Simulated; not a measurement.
# Li3Ca: the cost of one run

Method: DFT PBE, scalar-relativistic, plane waves, PAW.

**1. The structure to begin with**

Symmetry: I4/mmm, No. 139, tetragonal system. Conventional cell: a = 4.665 Å, b = 4.665 Å, c = 9.781 Å, α = 90.00°, β = 90.00°, γ = 90.00°. Li (site symmetry -4m2) is surrounded by 8 Li at 3.30 to 3.38 Å and 4 Ca at 3.38 Å. Li (site symmetry 4/mmm) is surrounded by 4 Ca at 3.30 Å and 8 Li at 3.38 Å. Around Ca (site symmetry 4/mmm) lie 12 Li at 3.30 to 3.38 Å.

Coordinates:

```
CELL_PARAMETERS angstrom
-2.33244 2.33244 4.89050
2.33244 -2.33244 4.89050
2.33244 2.33244 -4.89050
ATOMIC_POSITIONS crystal
Li 0.75000 0.25000 0.50000
Li 0.25000 0.75000 0.50000
Li 0.50000 0.50000 0.00000
Ca 0.00000 0.00000 0.00000
```

The structure comes from the Materials Project (structure only).

**2. Functional and cell changed: LDA**

What differs from the listed cell: strain xx, yy, zz, yz, xz, xy = +0.4, +0.4, +3.4, +0.0, +0.0, +0.0 %.

input.yaml

```yaml
crystal:
  lattice:
    - [-2.3410268118, 2.3410268118, 5.0552074401]
    - [2.3410268118, -2.3410268118, 5.0552074401]
    - [2.3410268118, 2.3410268118, -5.0552074401]
  atoms:
    - { symbol: Li, position: [0.75, 0.25, 0.5] }
    - { symbol: Li, position: [0.25, 0.75, 0.5] }
    - { symbol: Li, position: [0.5, 0.5, 0.0] }
    - { symbol: Ca, position: [0.0, 0.0, 0.0] }
basis:
  ecutwfc: 420
kpoints:
  mp_grid: { grid: [12, 12, 12] }
hamiltonian:
  xc: lda
scf:
  occupations: { method: gaussian, width: 0.1 }
output:
  forces: true
  stress: true
  eigenvalues: true
```

What time and memory should one allow on 1 thread of an Arm CPU, shared host?

About 20 s, with a peak of 0.49 GiB.
